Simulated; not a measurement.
# SiNi: the crystal squeezed far

How does SiNi (rocksalt type) answer strong compression? The runs shown use PAW. Its runs: cell relaxed at zero pressure (PAW); volume scaled by 1 (PAW); volume scaled by 0.94 (PAW); volume scaled by 0.88 (PAW and PAW (core large)); volume scaled by 0.8 (PAW); volume scaled by 0.72 (PAW); volume scaled by 0.64 (PAW and PAW (cutoff 600 eV)); volume scaled by 0.55 (PAW and PAW (partial_waves polarizable)).

Method: DFT r²SCAN, with the methods named in each step.

### 1 The system as given

Symmetry: Fm-3m, No. 225, cubic system. Conventional cell: a = 4.605 Å, b = 4.605 Å, c = 4.605 Å, α = 90.00°, β = 90.00°, γ = 90.00°. Around Ni (site symmetry m-3m) lie 6 Si at 2.30 Å. Around Si (site symmetry m-3m) lie 6 Ni at 2.30 Å.

Structure file:

```
CELL_PARAMETERS angstrom
0.00000 2.30249 2.30249
2.30249 0.00000 2.30249
2.30249 2.30249 0.00000
ATOMIC_POSITIONS crystal
Ni 0.00000 0.00000 0.00000
Si 0.50000 0.50000 0.50000
```

Whether this phase is the stable one at these pressures isn't tested.

Atoms are numbered in the order of the input: Ni1, Si2.

### 2 Cell relaxed at zero pressure, PAW

The input, input.yaml:

```yaml
crystal:
  lattice:
    - [0.0, 2.3024851496, 2.3024851496]
    - [2.3024851496, 0.0, 2.3024851496]
    - [2.3024851496, 2.3024851496, 0.0]
  atoms:
    - { symbol: Ni, position: [0.0, 0.0, 0.0] }
    - { symbol: Si, position: [0.5, 0.5, 0.5] }
kpoints:
  mp_grid: { grid: [16, 16, 16] }
scf:
  occupations: { method: fermi_dirac, width: 0.05 }
hamiltonian:
  xc: r2scan
  pseudopotentials: { kind: paw }
output:
  forces: true
  stress: true
relax:
  f_tol: 0.005
  max_steps: 40
  cell: {}
```

Launch:

```console
> dft run input.yaml --threads 1 --pin off --max-ram 2048MiB --backend cpu --events-out ev --progress --plain --runs-dir out
```

What it wrote (excerpt; [...] marks lines left out):

```text
[...]
Pseudopotentials: kind: paw
Pseudopotential: Ni, paw, valence charge 18, recommended cutoff 500 eV (meta_gga)
Pseudopotential: Si, paw, valence charge 4, recommended cutoff 500 eV (meta_gga)
Functional definition: r2SCAN
[...]
Crystal: 2 atoms, lattice volume = 24.413 Å³
Basis set: ecut = 500 eV, 609 PW (Γ), exchange–correlation on 96×96×96 points (64 copies of the dense FFT grid, shifted against one another)
Bands: 15, of which v1, the nominal top of the filled ones, is band 11 counted from 1 (10 counted from 0)
Symmetry: 48 space group operations
Space group: Fm-3m (ITA 225), of the structure as read, at distance tolerance 2.9e-5 Å
k-points: 145 of 4096
[...]
relax step   1: F+E_penalty+E_count = -6484.06652502 eV  Δ(F+E_penalty+E_count) = +0.000e0 eV  max|allowed force component| = 1.216e-30 eV/Å  Δτ_max = 0.0000 Å  P = +11.080 GPa  Ω = 24.413 Å³  (8 SCF iters, dr2 threshold 1.00e-7 eV, accepted)
[...]
relax step   3: F+E_penalty+E_count = -6484.11815444 eV  Δ(F+E_penalty+E_count) = -1.106e-2 eV  max|allowed force component| = 5.341e-32 eV/Å  Δτ_max = 0.0000 Å  P = +0.476 GPa  Ω = 25.948 Å³  energy of the carried Pulay correction = -9.895e-4 eV  (6 SCF iters, dr2 threshold 2.00e-7 eV, accepted)
[...]
relax step   4: F+E_penalty+E_count = -6484.11822870 eV  Δ(F+E_penalty+E_count) = -7.426e-5 eV  max|allowed force component| = 1.890e-31 eV/Å  Δτ_max = 0.0000 Å  P = +0.027 GPa  Ω = 26.026 Å³  energy of the carried Pulay correction = -1.038e-3 eV  (5 SCF iters, dr2 threshold 2.00e-7 eV, accepted)
[...]
```

### 3 More of the same log: cell relaxed at zero pressure

The log, continued:

```text
iter 1 solved again at ethr=2.67e-7 eV; its pass at ethr=3.10e-3 eV (dr2=5.86e-5 eV) is discarded
SCF iter   1: F=—  HF=-6484.119356 eV  |F-HF|=—  |Δ(HF+E_count)|=         —  Δρ=2.92e-4  dr2=2.53e-6  dr2_τ=2.37e-6  ethr=2.67e-7  ⟨swp⟩=3.0  Hψ=17458  notcnv=0
preconditioner: auto → none  [metal: Δε(μ)=0.033 eV  Ē_g=8.987 eV  σ=0.050 eV  W_gap=0.16  n_scr=8 (ndim 8)  ℏωp=27.2 eV  f_vac=0.000  D(μ)=1.35/eV (n_scr^D=14)]
SCF iter   2: F=—  HF=-6484.119435 eV  |F-HF|=—  |Δ(HF+E_count)|=   7.81e-5  Δρ=3.70e-4  dr2=1.97e-5  dr2_τ=8.69e-7  ethr=1.15e-8  ⟨swp⟩=2.0  Hψ=3775  notcnv=0
SCF iter   3: F=—  HF=-6484.119483 eV  |F-HF|=—  |Δ(HF+E_count)|=   4.81e-5  Δρ=1.03e-3  dr2=1.93e-4  dr2_τ=7.20e-7  ethr=1.15e-8  ⟨swp⟩=3.0  Hψ=4194  notcnv=0  recentre
SCF iter   4: F=—  HF=-6484.119461 eV  |F-HF|=—  |Δ(HF+E_count)|=   2.16e-5  Δρ=2.43e-5  dr2=3.57e-8  dr2_τ=1.29e-8  ethr=1.15e-8  ⟨swp⟩=2.6  Hψ=4029  notcnv=0
SCF iter   5: F=—  HF=-6484.119461 eV  |F-HF|=—  |Δ(HF+E_count)|=   3.77e-7  Δρ=1.86e-6  dr2=4.18e-10  dr2_τ=2.19e-10  ethr=1.62e-10  ⟨swp⟩=2.0  Hψ=3772  notcnv=0
SCF iter   6: F=—  HF=-6484.119461 eV  |F-HF|=—  |Δ(HF+E_count)|=  1.57e-10  Δρ=8.66e-7  dr2=2.03e-11  dr2_τ=2.09e-11  ethr=1.90e-12  ⟨swp⟩=2.1  Hψ=3555  notcnv=0
SCF iter   7: F=-6484.119461 eV  HF=-6484.119461 eV  |F-HF|=9.09e-13  |Δ(HF+E_count)|=  5.61e-10  Δρ=1.27e-7  dr2=1.49e-12  dr2_τ=9.41e-14  ethr=1.00e-12  ⟨swp⟩=5.8  Hψ=9585  notcnv=0
SCF 5 converged in 7 iterations: F = -6484.119461 eV  dr2 = 1.49e-12
relax step   5: F+E_penalty+E_count = -6484.11946137 eV  Δ(F+E_penalty+E_count) = -1.233e-3 eV  max|allowed force component| = 6.985e-32 eV/Å  Δτ_max = 0.0000 Å  P = +0.064 GPa  Ω = 26.026 Å³  stress off target by 6.40e-2 GPa  SCF on the basis re-selected at this cell (its energy is not comparable with the rows above)  (7 SCF iters)
basis re-selected at this cell: Δ(F+E_penalty+E_count) = -1.233e-3 eV, ΔP = +0.037 GPa vs the last step (what re-selecting the basis moved, of the pressure what is left beyond the Pulay correction that the steps carried, after the strain that the cell walked since its last selection, with what the two solves' SCF thresholds leave and, on support functions, any second-order correction that the steps lacked; it is no measure of the basis error at this ecutwfc). The dense FFT grid was sized anew with the basis: this SCF ran on 25×25×25 points, the steps before it on 24×24×24, so part of this shift can come from that change (see relax.cell in the input reference). This SCF's stress stands 6.40e-2 GPa from its target on what of the cell is left free (relax.cell.stress_tol is 5.00e-2 GPa) and its largest allowed force component is 6.98e-32 eV/Å (relax.f_tol is 5.00e-3 eV/Å): not within both, so this SCF does not close the relaxation
Crystal: 2 atoms, lattice volume = 26.037 Å³
iter 1 solved again at ethr=1.19e-9 eV; its pass at ethr=3.10e-3 eV (dr2=2.62e-7 eV) is discarded
SCF iter   1: F=—  HF=-6484.119454 eV  |F-HF|=—  |Δ(HF+E_count)|=         —  Δρ=4.20e-5  dr2=2.36e-7  dr2_τ=1.81e-6  ethr=1.19e-9  ⟨swp⟩=2.1  Hψ=13131  notcnv=0
preconditioner: auto → none  [metal: Δε(μ)=0.033 eV  Ē_g=8.983 eV  σ=0.050 eV  W_gap=0.16  n_scr=8 (ndim 8)  ℏωp=27.2 eV  f_vac=0.000  D(μ)=1.35/eV (n_scr^D=14)]
SCF iter   2: F=—  HF=-6484.119457 eV  |F-HF|=—  |Δ(HF+E_count)|=   2.99e-6  Δρ=6.74e-5  dr2=7.84e-7  dr2_τ=1.36e-9  ethr=1.07e-9  ⟨swp⟩=2.0  Hψ=3799  notcnv=0  recentre
SCF iter   3: F=—  HF=-6484.119457 eV  |F-HF|=—  |Δ(HF+E_count)|=   8.65e-8  Δρ=2.59e-5  dr2=1.16e-7  dr2_τ=1.85e-9  ethr=1.07e-9  ⟨swp⟩=2.4  Hψ=3348  notcnv=0
SCF iter   4: F=-6484.119457 eV  HF=-6484.119456 eV  |F-HF|=4.45e-9  |Δ(HF+E_count)|=   6.58e-9  Δρ=4.99e-6  dr2=3.80e-9  dr2_τ=1.40e-10  ethr=4.66e-11  ⟨swp⟩=3.8  Hψ=8721  notcnv=0
SCF 6 converged in 4 iterations: F = -6484.119457 eV  dr2 = 3.80e-9
relax step   6: F+E_penalty+E_count = -6484.11945650 eV  Δ(F+E_penalty+E_count) = +4.866e-6 eV  max|allowed force component| = 5.588e-30 eV/Å  Δτ_max = 0.0000 Å  P = -0.000 GPa  Ω = 26.037 Å³  energy of the carried Pulay correction = -7.092e-6 eV  (4 SCF iters, dr2 threshold 1.02e-8 eV, accepted)
iter 1 solved again at ethr=1.94e-7 eV; its pass at ethr=3.10e-3 eV (dr2=4.27e-5 eV) is discarded
SCF iter   1: F=—  HF=-6484.119464 eV  |F-HF|=—  |Δ(HF+E_count)|=         —  Δρ=5.78e-6  dr2=4.99e-9  dr2_τ=2.21e-10  ethr=1.94e-7  ⟨swp⟩=3.0  Hψ=17491  notcnv=0
eigensolver tolerance schedule: the retry pair's looser diagonalisation over-reported the residual by 8555.34 of it (diagonalisation noise at 1.15 of the residual, at the tolerance the schedule requests for it); recorded, not acted on — ethr = c·dr2/N_el stays at c = 1.0e-1
preconditioner: auto → none  [metal: Δε(μ)=0.033 eV  Ē_g=8.984 eV  σ=0.050 eV  W_gap=0.16  n_scr=8 (ndim 8)  ℏωp=27.2 eV  f_vac=0.000  D(μ)=1.35/eV (n_scr^D=14)]
SCF iter   2: F=—  HF=-6484.119466 eV  |F-HF|=—  |Δ(HF+E_count)|=   1.43e-6  Δρ=4.40e-6  dr2=3.60e-9  dr2_τ=3.75e-11  ethr=2.27e-11  ⟨swp⟩=2.9  Hψ=4082  notcnv=0
SCF iter   3: F=—  HF=-6484.119466 eV  |F-HF|=—  |Δ(HF+E_count)|=   5.54e-9  Δρ=1.54e-5  dr2=4.14e-8  dr2_τ=1.53e-10  ethr=1.64e-11  ⟨swp⟩=2.0  Hψ=3632  notcnv=0  recentre
SCF iter   4: F=—  HF=-6484.119466 eV  |F-HF|=—  |Δ(HF+E_count)|=   4.35e-9  Δρ=4.94e-7  dr2=3.60e-11  dr2_τ=4.01e-12  ethr=1.64e-11  ⟨swp⟩=2.9  Hψ=3857  notcnv=0
SCF iter   5: F=—  HF=-6484.119466 eV  |F-HF|=—  |Δ(HF+E_count)|=  5.00e-11  Δρ=7.63e-7  dr2=9.12e-11  dr2_τ=2.51e-12  ethr=1.00e-12  ⟨swp⟩=6.0  Hψ=10651  notcnv=0
SCF iter   6: F=-6484.119466 eV  HF=-6484.119466 eV  |F-HF|=8.19e-12  |Δ(HF+E_count)|=  1.82e-12  Δρ=2.64e-7  dr2=1.03e-11  dr2_τ=2.23e-13  ethr=1.00e-12  ⟨swp⟩=4.7  Hψ=9968  notcnv=0
SCF 7 converged in 6 iterations: F = -6484.119466 eV  dr2 = 1.03e-11
relax step   7: F+E_penalty+E_count = -6484.11946589 eV  Δ(F+E_penalty+E_count) = -9.382e-6 eV  max|allowed force component| = 5.588e-31 eV/Å  Δτ_max = 0.0000 Å  P = +0.000 GPa  Ω = 26.037 Å³  stress off target by 2.90e-4 GPa  SCF on the basis re-selected at this cell (its energy is not comparable with the rows above)  (6 SCF iters)
basis re-selected at this cell: Δ(F+E_penalty+E_count) = -9.382e-6 eV, ΔP = +0.000 GPa vs the last step (what re-selecting the basis moved, of the pressure what is left beyond the Pulay correction that the steps carried, after the strain that the cell walked since its last selection, with what the two solves' SCF thresholds leave and, on support functions, any second-order correction that the steps lacked; it is no measure of the basis error at this ecutwfc). This SCF's stress stands 2.90e-4 GPa from its target on what of the cell is left free (relax.cell.stress_tol is 5.00e-2 GPa) and its largest allowed force component is 5.59e-31 eV/Å (relax.f_tol is 5.00e-3 eV/Å): within both
SCF converged after 6 iterations
Free energy (F): -6484.119466 eV
Harris-Foulkes:  -6484.119466 eV  (|F-HF|=8.19e-12)
Internal energy: -6484.108661 eV  (E = F + TS)
E sigma→0 (E₀):  -6484.114064 eV
Entropy (-TS):   -0.010805 eV (-5.402 meV/atom)
Fermi energy:    13.175914 eV
--- Per-component energies (eV) ---
  E_band       = -372.364988
  E_kinetic    = 326.743582
  E_local      = -4468.668077  (includes V_loc(G=0)·N_el)
  E_nonlocal   = 666.910960
  E_hartree    = 1914.138183
  E_xc         = -130.976897
  E_vxc        = -168.543983  (∫ρ·V_xc dr)
  E_paw        = -2166.255636  (= ΣΔE_a)
  E_vpaw       = -568.295694  (= ΣTr[D̂ρ^β])
  E_aug_tail   = 0.000241  (compensation charges beyond the density's cutoff)
  E_vtau       = 11.211342  (kinetic-family band-sum trace: ∫τ·v_τ [+ j·A + Jᵃ·Aᵃ] dr)
  E_ewald      = -2625.624515
  E_core_change = -0.376502  (= ΣΔE_core)
  E_smearing   = -0.010805  (= −TS)
  E_closure    = 0.000000  (closes the sum)
  Σ components = -6484.119466   (vs F -6484.119466, Δ=0.00e0)
--- Forces (eV/Å), atoms counted from 1 ---
  atom   1  Ni    -0.00000000     0.00000000     0.00000000
  atom   2  Si    -0.00000000     0.00000000     0.00000000
  max |Σ_I F_I| component: 3.62e-30 eV/Å
--- Stress (GPa, compression-positive) ---
        0.000290       0.000000       0.000000
        0.000000       0.000290       0.000000
        0.000000       0.000000       0.000290
  P = ⅓ Tr σ = 0.0003 GPa (0.003 kbar)
--- Relaxed structure (5 steps of the walk, 5 accepted, 2 SCFs on fresh bases) ---
  F+E_penalty+E_count = -6484.11946589 eV   max|allowed force component| = 5.588e-31 eV/Å   (the final SCF, on the basis selected at the relaxed cell)
  cell:  # Å, volume = 26.0368 Å³
    - [-5.095372032895589e-34, 2.352444762001978, 2.352444762001978]
    - [2.352444762001978, 1.1273510622781492e-33, 2.352444762001978]
    - [2.352444762001978, 2.352444762001978, 1.254735363100539e-33]
  atoms:
    - { symbol: Ni, position: [-5.994608884740494e-34, 5.297561340003228e-34, 3.345828214738883e-34] }
    - { symbol: Si, position: [0.49999999999999994, 0.49999999999999994, 0.49999999999999994] }
```

Run time: 46 s. Hardware: 1 thread of Arm Neoverse V1, shared host; peak memory 0.43 GiB.

The steps of the relaxation:

```
step  energy from step 1 (eV/cell)  largest force component (eV/Å)  pressure (GPa)  volume (Å³)
   1                        0.0000                          0.0000           11.08        24.41
   2                       -0.0406                          0.0000            4.89        25.25
   3                       -0.0516                          0.0000            0.48        25.95
   4                       -0.0517                          0.0000            0.03        26.03
   5                       -0.0529                          0.0000            0.06        26.03
   6                       -0.0529                          0.0000            0.00        26.04
   7                       -0.0529                          0.0000            0.00        26.04
```

Step 1 is the start. Steps 5, 7 repeat the geometry before on a plane-wave basis chosen anew for that cell, so the energy can jump there without any move; the table keeps such jumps.

| input's cell | before | after | change |
| --- | --- | --- | --- |
| a (Å) | 3.256 | 3.327 | +2.2 % |
| b (Å) | 3.256 | 3.327 | +2.2 % |
| c (Å) | 3.256 | 3.327 | +2.2 % |
| volume (Å³/atom) | 12.21 | 13.02 | +6.7 % |

### 4 Volume scaled by 1, PAW

The input, input.yaml:

```yaml
crystal:
  lattice:
    - [0.0, 2.352444762, 2.352444762]
    - [2.352444762, 0.0, 2.352444762]
    - [2.352444762, 2.352444762, 0.0]
  atoms:
    - { symbol: Ni, position: [0.0, 0.0, 0.0] }
    - { symbol: Si, position: [0.5, 0.5, 0.5] }
kpoints:
  mp_grid: { grid: [16, 16, 16] }
  band_path:
    path:
      - [0.0, 0.0, 0.0]
      - [0.5, 0.0, 0.5]
      - [0.625, 0.25, 0.625]
      - [0.375, 0.375, 0.75]
      - [0.0, 0.0, 0.0]
      - [0.5, 0.5, 0.5]
      - [0.5, 0.25, 0.75]
      - [0.5, 0.0, 0.5]
    npoints: 8
scf:
  occupations: { method: fermi_dirac, width: 0.05 }
hamiltonian:
  xc: r2scan
  pseudopotentials: { kind: paw }
output:
  forces: true
  stress: true
  eigenvalues: true
  populations: true
  dos: { projected: true, de: 0.2, e_range: [-14, 8] }
```

Launch:

```console
> dft run input.yaml --threads 1 --pin off --max-ram 2048MiB --backend cpu --events-out ev --progress --plain --runs-dir out
```

What it wrote:

```text
Engine: dft
[... 4 set-up lines as earlier in the session ...]
  parameter k0 = 0.174
  parameter k1 = 0.065
  parameter a1 = 4.9479
  exchange = r2scan_x(k0 = k0, k1 = k1, a1 = a1)
  correlation = r2scan_c
Crystal: 2 atoms, lattice volume = 26.037 Å³
Basis set: ecut = 500 eV, 645 PW (Γ), exchange–correlation on 100×100×100 points (64 copies of the dense FFT grid, shifted against one another)
Bands: 15, of which v1, the nominal top of the filled ones, is band 11 counted from 1 (10 counted from 0)
[... 1 set-up line as earlier in the session ...]
Space group: Fm-3m (ITA 225), of the structure as read, at distance tolerance 3.0e-5 Å
k-points: 145 of 4096
Non-local potential: Ni, projectors of the file, l = 0: 3, l = 1: 2, l = 2: 3, l = 3: 1
Non-local potential: Si, projectors of the file, l = 0: 2, l = 1: 2, l = 2: 2
PAW form: soft (Blöchl's): semilocal exchange-correlation on the pseudo side does not see the compensation charge
PAW frozen core: Ni, regenerated for the run's functional (the file was generated under x = pbe(κ = 0.804, μ = 0.2195149727645171), c = pbe(β = 0.06672455060314922))
PAW frozen core: Si, regenerated for the run's functional (the file was generated under x = pbe(κ = 0.804, μ = 0.2195149727645171), c = pbe(β = 0.06672455060314922))
PAW one-centre angular grid: Ni, 590 points (default); XC on 160 Gauss nodes
PAW one-centre angular grid: Si, 302 points (default); XC on 160 Gauss nodes
Initial density: superposition of atomic densities (neutral atoms: chi_scale 0, normalization atom), corrected by the library's trained network
Initial wavefunctions: pseudopotential atomic-orbital guess
Functional: x = r2scan, c = r2scan; τ floored in thin density (d = 2e-4 eV/Å³)
SCF iter   1: F=—  HF=-6484.048761 eV  |F-HF|=—  |Δ(HF+E_count)|=         —  Δρ=2.16e-2  dr2=1.11e-1  dr2_τ=5.44e-2  ethr=1.77e-3  ⟨swp⟩=5.1  Hψ=11315  notcnv=0
preconditioner: auto → none  [metal: Δε(μ)=0.008 eV  Ē_g=9.081 eV  σ=0.050 eV  W_gap=0.04  n_scr=8 (ndim 8)  ℏωp=27.2 eV  f_vac=0.000  D(μ)=1.25/eV (n_scr^D=14)  sad-step TF]
SCF iter   2: F=—  HF=-6484.129829 eV  |F-HF|=—  |Δ(HF+E_count)|=   8.11e-2  Δρ=2.17e-2  dr2=6.42e-2  dr2_τ=6.95e-4  ethr=5.06e-4  ⟨swp⟩=3.7  Hψ=5509  notcnv=0  defer=20
SCF iter   3: F=—  HF=-6484.119527 eV  |F-HF|=—  |Δ(HF+E_count)|=   1.03e-2  Δρ=4.57e-3  dr2=5.18e-3  dr2_τ=1.12e-5  ethr=2.92e-4  ⟨swp⟩=2.3  Hψ=3523  notcnv=0  defer=20
SCF iter   4: F=—  HF=-6484.119345 eV  |F-HF|=—  |Δ(HF+E_count)|=   1.82e-4  Δρ=1.34e-3  dr2=2.12e-4  dr2_τ=5.57e-6  ethr=2.35e-5  ⟨swp⟩=1.3  Hψ=2385  notcnv=0  defer=20
SCF iter   5: F=—  HF=-6484.119480 eV  |F-HF|=—  |Δ(HF+E_count)|=   1.34e-4  Δρ=1.34e-3  dr2=3.06e-4  dr2_τ=1.75e-6  ethr=9.62e-7  ⟨swp⟩=2.1  Hψ=3197  notcnv=0  defer=20
SCF iter   6: F=—  HF=-6484.119472 eV  |F-HF|=—  |Δ(HF+E_count)|=   7.94e-6  Δρ=1.96e-4  dr2=5.83e-6  dr2_τ=4.16e-8  ethr=9.62e-7  ⟨swp⟩=2.4  Hψ=3049  notcnv=0  defer=20
SCF iter   7: F=—  HF=-6484.119466 eV  |F-HF|=—  |Δ(HF+E_count)|=   5.91e-6  Δρ=8.31e-5  dr2=9.50e-7  dr2_τ=6.90e-9  ethr=2.65e-8  ⟨swp⟩=2.2  Hψ=3098  notcnv=0  defer=20
SCF iter   8: F=-6484.119466 eV  HF=-6484.119466 eV  |F-HF|=3.73e-9  |Δ(HF+E_count)|=   1.95e-7  Δρ=1.67e-5  dr2=4.12e-8  dr2_τ=5.39e-10  ethr=4.55e-10  ⟨swp⟩=4.1  Hψ=9497  notcnv=0
SCF 1 converged in 8 iterations: F = -6484.119466 eV  dr2 = 4.12e-8
NSCF: frozen V_eff on 57 k-points
SCF converged after 8 iterations
Free energy (F): -6484.119466 eV
Harris-Foulkes:  -6484.119466 eV  (|F-HF|=3.73e-9)
Internal energy: -6484.108661 eV  (E = F + TS)
E sigma→0 (E₀):  -6484.114063 eV
Entropy (-TS):   -0.010805 eV (-5.402 meV/atom)
Fermi energy:    13.175839 eV
--- Per-component energies (eV) ---
  E_band       = -372.367177
  E_kinetic    = 326.743179
  E_local      = -4468.678778  (includes V_loc(G=0)·N_el)
  E_nonlocal   = 666.913446
  E_hartree    = 1914.146985
  E_xc         = -130.976563
  E_vxc        = -168.543507  (∫ρ·V_xc dr)
  E_paw        = -2166.256156  (= ΣΔE_a)
  E_vpaw       = -568.293789  (= ΣTr[D̂ρ^β])
  E_aug_tail   = 0.000241  (compensation charges beyond the density's cutoff)
  E_vtau       = 11.211324  (kinetic-family band-sum trace: ∫τ·v_τ [+ j·A + Jᵃ·Aᵃ] dr)
  E_ewald      = -2625.624515
  E_core_change = -0.376502  (= ΣΔE_core)
  E_smearing   = -0.010805  (= −TS)
  E_closure    = -0.000000  (closes the sum)
  Σ components = -6484.119466   (vs F -6484.119466, Δ=0.00e0)
--- Forces (eV/Å), atoms counted from 1 ---
  atom   1  Ni    -0.00000000     0.00000000     0.00000000
  atom   2  Si     0.00000000    -0.00000000     0.00000000
  max |Σ_I F_I| component: 2.55e-31 eV/Å
--- Stress (GPa, compression-positive) ---
        0.001618      -0.000000      -0.000000
        0.000000       0.001618       0.000000
        0.000000      -0.000000       0.001618
  P = ⅓ Tr σ = 0.0016 GPa (0.016 kbar)
--- Band table (eV; the first three rows and the last of 145) ---
  k-point 0: bands = ["-93.9458", "-52.8811", "-52.8811", "-52.8811", "0.3897", "10.4603", "10.4603", "10.4603", "10.6104", "10.6104", "17.5080", "17.5080", "17.5080", "23.7244", "23.7244"]
  k-point 1: bands = ["-93.9458", "-52.8814", "-52.8811", "-52.8811", "0.4716", "10.4185", "10.4684", "10.4684", "10.5876", "10.5876", "17.0733", "17.5434", "17.5434", "23.4183", "23.8059"]
  k-point 2: bands = ["-93.9458", "-52.8823", "-52.8813", "-52.8813", "0.7162", "10.2841", "10.4089", "10.4089", "10.6098", "10.6098", "16.0125", "17.6446", "17.6446", "22.8629", "23.9450"]
  k-point 144: bands = ["-93.9454", "-52.8863", "-52.8863", "-52.8844", "5.7528", "8.6340", "8.6340", "9.3960", "11.4504", "12.0230", "12.0230", "12.0242", "12.9244", "23.1360", "24.0419"]
--- Löwdin populations: 2 sites ---
  site symbol       q [e]
     0     Ni     17.5683
     1     Si      4.2588
  spilling = 0.007860 (of n_electrons = 22.000000)
```

Run time: 11 s. Hardware: 1 thread of Arm Neoverse V1, shared host; peak memory 0.4 GiB.

In short: pressure 0.00 GPa; no gap.

Levels at the path's labelled points, in eV from the Fermi level:

```
point  band 9  band 10  band 11  band 12  band 13  band 14  band 15
    Γ   -2.57    -2.57     4.33     4.33     4.33    10.55    10.55
    X   -1.73    -1.73    -0.65    -0.23    -0.23     4.20     6.61
    U   -1.87    -1.84    -1.29    -0.58     1.54     5.69    10.01
    K   -1.87    -1.84    -1.29    -0.58     1.54     5.69    10.01
    Γ   -2.57    -2.57     4.33     4.33     4.33    10.55    10.55
    L   -1.90    -1.90    -1.30     6.06     6.06     6.63     6.63
    W   -1.73    -1.15    -1.15    -1.15    -0.25     9.96    10.87
    X   -1.73    -1.73    -0.65    -0.23    -0.23     4.20     6.61
```

States per cell, counted by energy window (eV from the Fermi level, on a grid of 0.20 eV):

```
from  to  total  Ni 3d  Si 3p  Si 3s
 -10  -9   0.38   0.01   0.09   0.21
  -9  -8   0.63   0.06   0.10   0.41
  -8  -7   0.46   0.09   0.03   0.31
  -7  -6   0.16   0.03   0.10   0.01
  -6  -5   0.67   0.17   0.38   0.06
  -5  -4   1.22   0.51   0.59   0.07
  -4  -3   2.94   2.23   0.62   0.02
  -3  -2   2.13   1.95   0.14   0.01
  -2  -1   3.62   3.26   0.21   0.03
  -1   0   1.12   0.56   0.31   0.09
   0   1   1.05   0.36   0.47   0.11
   1   2   0.87   0.21   0.48   0.07
   2   3   0.72   0.14   0.44   0.04
   3   4   0.59   0.09   0.38   0.03
   4   5   0.54   0.07   0.33   0.04
```

[end of part 1 of 3]
